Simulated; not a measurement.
**Manganese, dhcp under RPBE: from relaxation to bulk modulus**

Aim: take manganese in the dhcp structure, relax it, solve it on a dense k-mesh, then scale the cell to 7 volumes from 88 to 112 % of the relaxed one and try a fit of the equation of state. The start is ferromagnetic. The k-meshes are 14×14×4 for the relaxation; 19×19×5 for the dense run; 16×16×5 for the volumes.

Computed with an electronic-structure code (DFT RPBE, plane waves (420 eV) with PAW, scalar-relativistic; PBE-made PAW files, unless a step says otherwise).

### 1 Starting point

Symmetry: P6_3/mmc, No. 194, hexagonal system. Conventional cell: a = 2.552 Å, b = 2.552 Å, c = 8.334 Å, α = 90.00°, β = 90.00°, γ = 120.00°. Around Mn (site symmetry -3m) lie 12 Mn at 2.55 Å. Mn (site symmetry -6m2) has 12 Mn at 2.55 Å as nearest neighbours.

Structure file:

```
Mn
1.0
     2.55179    0.00000    0.00000
    -1.27589    2.20991    0.00000
     0.00000    0.00000    8.33414
Mn
4
Cartesian
  0.0000 0.0000 0.0000
  0.0000 0.0000 4.1671
  0.0000 1.4733 2.0835
  1.2759 0.7366 6.2506
```

The atoms start with moments of +3 ×4 μB.

### 2 Relaxing cell and atoms

The input, input.yaml:

```yaml
crystal:
  lattice:
    - [2.5517868831, 0.0, 0.0]
    - [-1.2758934415, 2.2099122658, 0.0]
    - [0.0, 0.0, 8.3341359602]
  atoms:
    - { symbol: Mn, position: [0.0, 0.0, 0.0], spin: 3.0 }
    - { symbol: Mn, position: [0.0, 0.0, 0.5], spin: 3.0 }
    - { symbol: Mn, position: [0.3333333333, 0.6666666667, 0.25], spin: 3.0 }
    - { symbol: Mn, position: [0.6666666667, 0.3333333333, 0.75], spin: 3.0 }
hamiltonian:
  xc: rpbe
  pseudopotentials:
    kind: paw
    paw:
      Mn: "pseudopotentials/Mn.paw"
basis:
  ecutwfc: 420
  fft_grid_basis: typed
kpoints:
  mp_grid: { grid: [14, 14, 4], shift: [0, 0, 0] }
magnetization:
  spin_polarized: true
scf:
  occupations: { method: fermi_dirac, width: 0.05 }
relax:
  max_steps: 60
  f_tol: 0.01
  cell: {}
output:
  write_density: true
  write_potential: true
  elf: true
  volumetric_format: npy
```

Launch:

```bash
> dft run input.yaml --threads 2 --pin off --max-ram 5120MiB --backend cpu --events-out ev --progress --plain --runs-dir out
```

Output:

```text
Warning: RAYON_NUM_THREADS=2 ignored (pool sized by the plan → 2); use --threads N
Engine: dft, aarch64-unknown-linux-gnu
Pseudopotentials: kind: paw
Pseudopotential: Mn, paw, valence charge 15, recommended cutoff 420 eV (normal), <dir>
Functional definition: RPBE
  parameter kappa = 0.804
  parameter beta = 0.06672455060314922
  exchange = rpbe_x(kappa = kappa, mu = beta*pi^2/3)
  correlation = pbe_c(beta = beta)
Crystal: 4 atoms, lattice volume = 46.998 Å³
Basis set: ecut = 420 eV, 945 PW (Γ), exchange–correlation on 36×36×120 points (8 copies of the dense FFT grid, shifted against one another)
Bands: 44, of which v1, the nominal top of the filled ones, is band 30 counted from 1 (29 counted from 0)
Symmetry: 24 space group operations
Space group: P63/mmc (ITA 194), of the structure as read, at distance tolerance 3.6e-5 Å
Magnetic group: BNS 194.263 (UNI 1493), of the structure as read, at distance tolerance 3.6e-5 Å
k-points: 72 of 784
Non-local potential: Mn, projectors of the file, l = 0: 3, l = 1: 2, l = 2: 3, l = 3: 1
PAW form: soft (Blöchl's): semilocal exchange-correlation on the pseudo side does not see the compensation charge
PAW frozen core: Mn, regenerated for the run's functional, and the local potential with it (the file was generated under x = pbe(κ = 0.804, μ = 0.2195149727645171), c = pbe(β = 0.06672455060314922))
PAW one-centre angular grid: Mn, 590 points (default); XC on 64 Gauss nodes
Initial density: superposition of atomic densities (chi_scale 0.1, normalization cell)
Starting moments: Σ|m| = 12 μB on 4 of 4 sites
Initial wavefunctions: pseudopotential atomic-orbital guess
Functional: x = rpbe, c = pbe(β = 0.06672455060314922)
SCF iter   1: F=—  HF=-15611.554361 eV  |F-HF|=—  |Δ(HF+E_count)|=         —  Δρ=1.13e-1 (↑1.13e-1 ↓3.82e-2)  dr2=5.33e0  dr2_m=1.46e0  M=9.126 μB ∫|m|=9.174 μB  β_m=0.30  ethr=3.10e-3  ⟨swp⟩=5.3  Hψ=20125  notcnv=0  defer=23
Mixer restart at iter 1: flushing history
preconditioner: auto → none  [metal: Δε(μ)=0.006 eV  Ē_g=7.667 eV  σ=0.050 eV  W_gap=0.03  n_scr=6 (ndim 8)  ℏωp=28.7 eV  f_vac=0.000  D(μ)=7.22/eV (n_scr^D=108)  sad-step TF]
SCF iter   2: F=—  HF=-15609.814038 eV  |F-HF|=—  |Δ(HF+E_count)|=    1.74e0  Δρ=5.15e-2 (↑5.15e-2 ↓2.67e-2)  dr2=8.00e-1  dr2_m=5.16e-1  M=9.229 μB ∫|m|=9.287 μB  β_m=0.41  ethr=3.10e-3  ⟨swp⟩=2.8  Hψ=11318  notcnv=0  defer=442
SCF iter   3: F=—  HF=-15611.095972 eV  |F-HF|=—  |Δ(HF+E_count)|=    1.28e0  Δρ=2.60e-2 (↑2.18e-2 ↓2.60e-2)  dr2=2.00e-2  dr2_m=2.33e-1  M=8.805 μB ∫|m|=8.891 μB  β_m=0.71  ethr=1.33e-3  ⟨swp⟩=2.2  Hψ=8696  notcnv=0  defer=442
SCF iter   4: F=—  HF=-15617.475560 eV  |F-HF|=—  |Δ(HF+E_count)|=         —  Δρ=2.46e-1 (↑2.46e-1 ↓2.07e-1)  dr2=5.78e-1  dr2_m=2.20e1  M=0.976 μB ∫|m|=1.978 μB  β_m=1.00  ethr=3.34e-5  ⟨swp⟩=3.0  Hψ=13467  notcnv=0  defer=456
Mixer restart at iter 4: flushing history
SCF iter   5: F=—  HF=-15615.649544 eV  |F-HF|=—  |Δ(HF+E_count)|=    1.83e0  Δρ=1.42e-1 (↑1.07e-1 ↓1.42e-1)  dr2=5.59e0  dr2_m=4.93e0  M=0.442 μB ∫|m|=5.617 μB  β_m=0.71  ethr=8.33e-5  ⟨swp⟩=4.1  Hψ=17063  notcnv=0  defer=469
SCF iter   6: F=—  HF=-15617.886365 eV  |F-HF|=—  |Δ(HF+E_count)|=    2.24e0  Δρ=1.25e-1 (↑1.07e-1 ↓1.25e-1)  dr2=1.34e1  dr2_m=1.41e0  M=0.485 μB ∫|m|=2.597 μB  β_m=0.51  ethr=8.33e-5  ⟨swp⟩=4.1  Hψ=21107  notcnv=0  defer=527
SCF iter   7: F=—  HF=-15613.597390 eV  |F-HF|=—  |Δ(HF+E_count)|=    4.29e0  Δρ=5.15e-2 (↑1.17e-2 ↓5.15e-2)  dr2=9.10e-1  dr2_m=4.18e-1  M=0.206 μB ∫|m|=4.718 μB  β_m=0.53  ethr=8.33e-5  ⟨swp⟩=4.1  Hψ=19229  notcnv=0  defer=610
SCF iter   8: F=—  HF=-15613.676591 eV  |F-HF|=—  |Δ(HF+E_count)|=   7.92e-2  Δρ=5.39e-2 (↑5.39e-2 ↓1.24e-2)  dr2=1.76e0  dr2_m=3.03e-1  M=0.424 μB ∫|m|=5.055 μB  β_m=0.39  ethr=8.33e-5  ⟨swp⟩=3.3  Hψ=14546  notcnv=0  defer=565
SCF iter   9: F=—  HF=-15613.494299 eV  |F-HF|=—  |Δ(HF+E_count)|=   1.82e-1  Δρ=1.08e-2 (↑1.08e-2 ↓9.78e-3)  dr2=4.09e-3  dr2_m=4.46e-2  M=0.230 μB ∫|m|=5.192 μB  β_m=0.34  ethr=8.33e-5  ⟨swp⟩=3.0  Hψ=13547  notcnv=0  defer=575
SCF iter  10: F=—  HF=-15613.491533 eV  |F-HF|=—  |Δ(HF+E_count)|=   2.77e-3  Δρ=6.30e-3 (↑6.09e-3 ↓6.30e-3)  dr2=6.72e-4  dr2_m=1.63e-2  M=0.194 μB ∫|m|=5.341 μB  β_m=0.67  ethr=6.81e-6  ⟨swp⟩=2.0  Hψ=10487  notcnv=0  defer=583
SCF iter  11: F=—  HF=-15613.490504 eV  |F-HF|=—  |Δ(HF+E_count)|=   1.03e-3  Δρ=1.83e-3 (↑1.52e-3 ↓1.83e-3)  dr2=2.33e-4  dr2_m=1.17e-3  M=0.180 μB ∫|m|=5.499 μB  β_m=0.62  ethr=1.12e-6  ⟨swp⟩=2.0  Hψ=11558  notcnv=0  defer=583
SCF iter  12: F=—  HF=-15613.490671 eV  |F-HF|=—  |Δ(HF+E_count)|=   1.67e-4  Δρ=1.36e-3 (↑1.36e-3 ↓1.25e-3)  dr2=3.39e-5  dr2_m=7.24e-4  M=0.191 μB ∫|m|=5.528 μB  β_m=0.81  ethr=3.88e-7  ⟨swp⟩=2.0  Hψ=9112  notcnv=0  defer=583
SCF iter  13: F=—  HF=-15613.490620 eV  |F-HF|=—  |Δ(HF+E_count)|=   5.06e-5  Δρ=2.21e-4 (↑1.33e-4 ↓2.21e-4)  dr2=2.40e-5  dr2_m=6.76e-6  M=0.190 μB ∫|m|=5.581 μB  β_m=0.87  ethr=5.65e-8  ⟨swp⟩=2.0  Hψ=9496  notcnv=0  defer=583
SCF iter  14: F=—  HF=-15613.490624 eV  |F-HF|=—  |Δ(HF+E_count)|=   3.53e-6  Δρ=1.37e-4 (↑1.20e-4 ↓1.37e-4)  dr2=1.53e-7  dr2_m=7.11e-6  M=0.192 μB ∫|m|=5.576 μB  β_m=0.92  ethr=4.00e-8  ⟨swp⟩=2.0  Hψ=8673  notcnv=0  defer=583
SCF iter  15: F=—  HF=-15613.490624 eV  |F-HF|=—  |Δ(HF+E_count)|=   4.03e-7  Δρ=1.89e-5 (↑8.87e-6 ↓1.89e-5)  dr2=1.74e-7  dr2_m=5.40e-8  M=0.193 μB ∫|m|=5.571 μB  β_m=0.96  ethr=2.55e-10  ⟨swp⟩=2.2  Hψ=10749  notcnv=0  defer=583
SCF iter  16: F=—  HF=-15613.490624 eV  |F-HF|=—  |Δ(HF+E_count)|=   4.07e-9  Δρ=8.37e-6 (↑8.37e-6 ↓3.43e-6)  dr2=1.81e-8  dr2_m=1.31e-8  M=0.193 μB ∫|m|=5.572 μB  β_m=0.98  ethr=2.55e-10  ⟨swp⟩=2.1  Hψ=8134  notcnv=0  defer=583
SCF iter  17: F=-15613.490624 eV  HF=-15613.490624 eV  |F-HF|=3.33e-9  |Δ(HF+E_count)|=   1.18e-9  Δρ=1.79e-6 (↑1.79e-6 ↓8.32e-7)  dr2=3.59e-9  dr2_m=2.90e-10  M=0.193 μB ∫|m|=5.572 μB  ethr=3.02e-11  ⟨swp⟩=4.9  Hψ=31428  notcnv=0
WARN: the starting moments were not kept: 2 of 4 ended reversed and 2 kept their direction, counting a site from 0.1 μB. The largest reversed, site 3 (counted from 0, in the order of the report's site_moments_mub), started with +3.0 μB and closes at -1.3e0 μB in its sphere. The net magnetisation is 1.9e-1 μB in size, at most 0.1 of the 12 μB that the starting moments add up to as vectors. The SCF closed on another magnetic arrangement than the starting moments describe; that does not show which of the two is lower. To try another start: change the starting moments (crystal.atoms[].spin, magnetization.per_species, magnetization.initial_magnetization, or on a non-collinear deck that types none of these the spinor_matrix: blocks that start its atoms; where the total moment is fixed, keep their sum and leave initial_magnetization as it is; typed ones take the place of any that the run laid by itself, positive ones on a crystal's lanthanoids without a Hubbard term where scf.initial_density.shell_occupations: [] is typed); see also scf.mixing.spin_hold.
SCF 1 converged in 17 iterations: F = -15613.490624 eV  dr2 = 3.59e-9
relax step   1: F+E_penalty+E_count = -15613.49062354 eV  Δ(F+E_penalty+E_count) = +0.000e0 eV  max|allowed force component| = 8.674e-18 eV/Å  Δτ_max = 0.0000 Å  P = -7.542 GPa  Ω = 46.998 Å³  (17 SCF iters, dr2 threshold 1.00e-7 eV, accepted)
[... 20 lines left out ...]
relax step   2: F+E_penalty+E_count = -15613.53789930 eV  Δ(F+E_penalty+E_count) = -4.728e-2 eV  max|allowed force component| = 2.429e-17 eV/Å  Δτ_max = 0.0000 Å  P = -4.590 GPa  Ω = 45.781 Å³  energy of the carried Pulay correction = +5.694e-4 eV  (11 SCF iters, dr2 threshold 4.00e-7 eV, accepted)
[... 17 lines left out ...]
relax step   3: F+E_penalty+E_count = -15613.55784072 eV  Δ(F+E_penalty+E_count) = -1.994e-2 eV  max|allowed force component| = 1.821e-17 eV/Å  Δτ_max = 0.0000 Å  P = +1.679 GPa  Ω = 43.982 Å³  energy of the carried Pulay correction = +1.440e-3 eV  (11 SCF iters, dr2 threshold 4.00e-7 eV, accepted)
[... 17 lines left out ...]
relax step   4: F+E_penalty+E_count = -15613.55972047 eV  Δ(F+E_penalty+E_count) = -1.880e-3 eV  max|allowed force component| = 3.469e-18 eV/Å  Δτ_max = 0.0000 Å  P = -0.213 GPa  Ω = 44.450 Å³  energy of the carried Pulay correction = +1.211e-3 eV  (11 SCF iters, dr2 threshold 4.00e-7 eV, accepted)
[... 15 lines left out ...]
relax step   5: F+E_penalty+E_count = -15613.55978355 eV  Δ(F+E_penalty+E_count) = -6.308e-5 eV  max|allowed force component| = 1.156e-17 eV/Å  Δτ_max = 0.0000 Å  P = +0.000 GPa  Ω = 44.395 Å³  energy of the carried Pulay correction = +1.237e-3 eV  (10 SCF iters, dr2 threshold 1.22e-7 eV, accepted)
[... 18 lines left out ...]
relax step   6: F+E_penalty+E_count = -15613.55838713 eV  Δ(F+E_penalty+E_count) = +1.396e-3 eV  max|allowed force component| = 1.619e-17 eV/Å  Δτ_max = 0.0000 Å  P = +0.021 GPa  Ω = 44.395 Å³  stress off target by 2.60e-2 GPa  SCF on the basis re-selected at this cell (its energy is not comparable with the rows above)  (13 SCF iters)
basis re-selected at this cell: Δ(F+E_penalty+E_count) = +1.396e-3 eV, ΔP = +0.021 GPa vs the last step (what re-selecting the basis moved, of the pressure what is left beyond the Pulay correction that the steps carried, after the strain that the cell walked since its last selection, with what the two solves' SCF thresholds leave and, on support functions, any second-order correction that the steps lacked; it is no measure of the basis error at this ecutwfc). This SCF's stress stands 2.60e-2 GPa from its target on what of the cell is left free (relax.cell.stress_tol is 5.00e-2 GPa) and its largest allowed force component is 1.62e-17 eV/Å (relax.f_tol is 1.00e-2 eV/Å): within both
an SCF from ferrimagnetic starting moments (3.00, 3.00, 3.00, -3.00 Bohr magnetons, atom by atom) was not made, so that it is not known whether that order lies lower: the deck asks for what bars it, or types moments that do (magnetization.spin_polarized, in the input reference, names some of the keys), or the run goes by scf.lower_state_search: light, the default, which as a rule tries one only behind a close that has lost an order of both signs, or on which an open d or half-filled 4f shell of a PAW file has lost a moment that was set nearer to Hund's than to what is left; or, under a Hubbard U, one that names an f shell that the input leaves bare beside given moments, or a larger moment for a shell of low spin that is given one. standard, with a start from the atoms, tries one behind each close (in a relaxation, ahead of its steps or at their end). To set out from that order, type those moments (crystal.atoms[].spin; where shells were raised to Hund's moment, beside crystal.symmetry.detect: false) under scf.lower_state_search: light. The bands of the close that named these starting moments, or of the one ahead of a search that led to it (under cold or Methfessel-Paxton smearing those of the Gaussian ahead of it) read a cost of +134.71 meV for the turn to them, carried on from a small turn (+134.71 by the pairs of d shells alone)
SCF converged after 13 iterations
Magnetization: 0.2083 μB (30.1042 up, 29.8958 down)
Absolute magnetization: 3.5472 μB (∫|ρ↑−ρ↓|, with the PAW one-centre terms)
Spin contamination: 0.8915 ħ² per cell (⟨S²⟩ above its minimum at these occupations)
Per-site moments (μB) at R_I (Å): [(0.9001661172950435, 1.030989834430934), (0.9001661172950444, 1.0309898344309347), (-0.7993975762909011, 1.0309898344309347), (-0.7993975762909, 1.030989834430934)]
Free energy (F): -15613.558387 eV
Harris-Foulkes:  -15613.558387 eV  (|F-HF|=0.00e0)
Internal energy: -15613.520187 eV  (E = F + TS)
E sigma→0 (E₀):  -15613.539287 eV
Entropy (-TS):   -0.038200 eV (-9.550 meV/atom)
Fermi energy:    19.664986 eV
--- Per-component energies (eV) ---
  E_band       = -665.786120
  E_kinetic    = 1229.857006
  E_local      = -6383.405215  (includes V_loc(G=0)·N_el)
  E_nonlocal   = 944.423542
  E_hartree    = 2653.265548
  E_xc         = -462.059582
  E_vxc        = -591.335726  (∫ρ·V_xc dr)
  E_paw        = -5205.273412  (= ΣΔE_a)
  E_vpaw       = -1171.856680  (= ΣTr[D̂ρ^β])
  E_aug_tail   = -0.000034  (compensation charges beyond the density's cutoff)
  E_ewald      = -8390.129291
  E_core_change = -0.198751  (= ΣΔE_core)
  E_smearing   = -0.038200  (= −TS)
  E_closure    = -0.000000  (closes the sum)
  Σ components = -15613.558387   (vs F -15613.558387, Δ=0.00e0)
--- Forces (eV/Å), atoms counted from 1 ---
  atom   1  Mn     0.00000000     0.00000000     0.00000000
  atom   2  Mn    -0.00000000     0.00000000     0.00000000
  atom   3  Mn     0.00000000    -0.00000000     0.00000000
  atom   4  Mn    -0.00000000     0.00000000    -0.00000000
  max |Σ_I F_I| component: 1.16e-18 eV/Å
--- Stress (GPa, compression-positive) ---
        0.025959       0.000000       0.000000
        0.000000       0.025959      -0.000000
        0.000000      -0.000000       0.011216
  P = ⅓ Tr σ = 0.0210 GPa (0.210 kbar)
--- Band table (eV; the first three rows and the last of 144) ---
  k-point 0 ↑: bands = ["-60.0872", "-60.0823", "-59.1645", "-59.1589", "-28.9084", "-28.8058", "-28.4406", "-28.4406", "-28.4382", "-28.4382", "-27.7851", "-27.6728", "-27.5819", "-27.5819", "-27.5791", "-27.5791", "11.4476", "13.6101", "13.8049", "15.2726", "17.8264", "18.3423", "18.3446", "18.3446", "18.4422", "18.4422", "18.6858", "18.8677", "18.8677", "19.2525", "19.2525", "19.5574", "19.5574", "20.1347", "20.4014", "20.4014", "20.9092", "20.9092", "21.5238", "21.5238", "28.4495", "35.6647", "35.6978", "39.8498"]
[... 3 lines left out ...]
--- Relaxed structure (5 steps of the walk, 5 accepted, 1 SCFs on fresh bases) ---
  F+E_penalty+E_count = -15613.55838713 eV   max|allowed force component| = 1.619e-17 eV/Å   (the final SCF, on the basis selected at the relaxed cell)
  cell:  # Å, volume = 44.3949 Å³
    - [2.5082139521245432, -2.8374622303889307e-11, -5.583528513785169e-33]
    - [-1.2541069760376984, 2.172177000680607, 2.2806975254225928e-33]
    - [-1.8087545555938575e-32, -1.927361411698373e-33, 8.148424272241138]
  atoms:
    - { symbol: Mn, position: [-1.0417753226229934e-33, -6.69508732146077e-36, -3.324918179366859e-36] }
    - { symbol: Mn, position: [-1.7348671009997428e-33, -3.1205915440617804e-35, 0.5000000000000001] }
    - { symbol: Mn, position: [0.3333333333333333, 0.6666666666666667, 0.25000000000000006] }
    - { symbol: Mn, position: [0.6666666666666667, 0.3333333333333333, 0.7500000000000001] }
```

It took 77 s on 2 threads of Arm Neoverse V1, shared host; peak memory 0.5 GiB.

Step by step:

| step | energy change (meV/atom) | largest force (eV/Å) | pressure (GPa) | volume (Å³/atom) |
| --- | --- | --- | --- | --- |
| 1 | 0.00 | 0.0000 | -7.54 | 11.750 |
| 2 | -11.82 | 0.0000 | -4.59 | 11.445 |
| 3 | -16.80 | 0.0000 | 1.68 | 10.996 |
| 4 | -17.27 | 0.0000 | -0.21 | 11.112 |
| 5 | -17.29 | 0.0000 | 0.00 | 11.099 |
| 6 | -16.94 | 0.0000 | 0.02 | 11.099 |

Steps that repeat a cell are solved on a basis chosen anew, so their changes of energy are no gain of the relaxation.

The cell of the run, before and after:

|  | before | after | change |
| --- | --- | --- | --- |
| a (Å) | 2.552 | 2.508 | -1.7 % |
| b (Å) | 2.552 | 2.508 | -1.7 % |
| c (Å) | 8.334 | 8.148 | -2.2 % |
| volume (Å³/atom) | 11.750 | 11.099 | -5.5 % |
| shortest distance (Å) | 2.552 | 2.499 | -2.1 % |
| space group (spins left aside) | P6_3/mmc | P6_3/mmc | same |

### 3 Dense single point

The input, input.yaml:

```yaml
crystal:
  lattice:
    - [2.5082139521, 0.0, 0.0]
    - [-1.254106976, 2.1721770007, 0.0]
    - [0.0, 0.0, 8.1484242722]
  atoms:
    - { symbol: Mn, position: [1.0, 1.0, 1.0], spin: 0.9 }
    - { symbol: Mn, position: [1.0, 1.0, 0.5], spin: 0.9 }
    - { symbol: Mn, position: [0.3333333333, 0.6666666667, 0.25], spin: -0.799 }
    - { symbol: Mn, position: [0.6666666667, 0.3333333333, 0.75], spin: -0.799 }
hamiltonian:
  xc: rpbe
  pseudopotentials:
    kind: paw
    paw:
      Mn: "pseudopotentials/Mn.paw"
basis:
  ecutwfc: 420
  fft_grid_basis: typed
kpoints:
  mp_grid: { grid: [19, 19, 5], shift: [0, 0, 0] }
magnetization:
  spin_polarized: true
scf:
  occupations: { method: fermi_dirac, width: 0.05 }
```

Launch:

```bash
> dft run input.yaml --threads 2 --pin off --max-ram 5120MiB --backend cpu --events-out ev --progress --plain --runs-dir out
```

Output, shortened:

```text
Warning: RAYON_NUM_THREADS=2 ignored (pool sized by the plan → 2); use --threads N
[...]
[... 3 set-up lines as earlier in the session ...]
[...]
Crystal: 4 atoms, lattice volume = 44.395 Å³
Basis set: ecut = 420 eV, 873 PW (Γ)
Bands: 39, of which v1, the nominal top of the filled ones, is band 30 counted from 1 (29 counted from 0)
[... 1 set-up line as earlier in the session ...]
[...]
Magnetization: 0.1637 μB (30.0818 up, 29.9182 down)
Absolute magnetization: 3.7104 μB (∫|ρ↑−ρ↓|, with the PAW one-centre terms)
Spin contamination: 0.9760 ħ² per cell (⟨S²⟩ above its minimum at these occupations)
Per-site moments (μB) at R_I (Å): [(0.9286283241192793, 1.0309898344284585), (0.9286283241192799, 1.0309898344284585), (-0.8481795535788209, 1.0309898344284585), (-0.8481795535788206, 1.0309898344284585)]
Free energy (F): -15613.559960 eV
[...]
E sigma→0 (E₀):  -15613.541049 eV
Entropy (-TS):   -0.037822 eV (-9.455 meV/atom)
Fermi energy:    19.662218 eV
[...]
```

Wall time 24 s (2 threads of Arm Neoverse V1, shared host); peak memory 0.61 GiB.

[end of part 1 of 3]
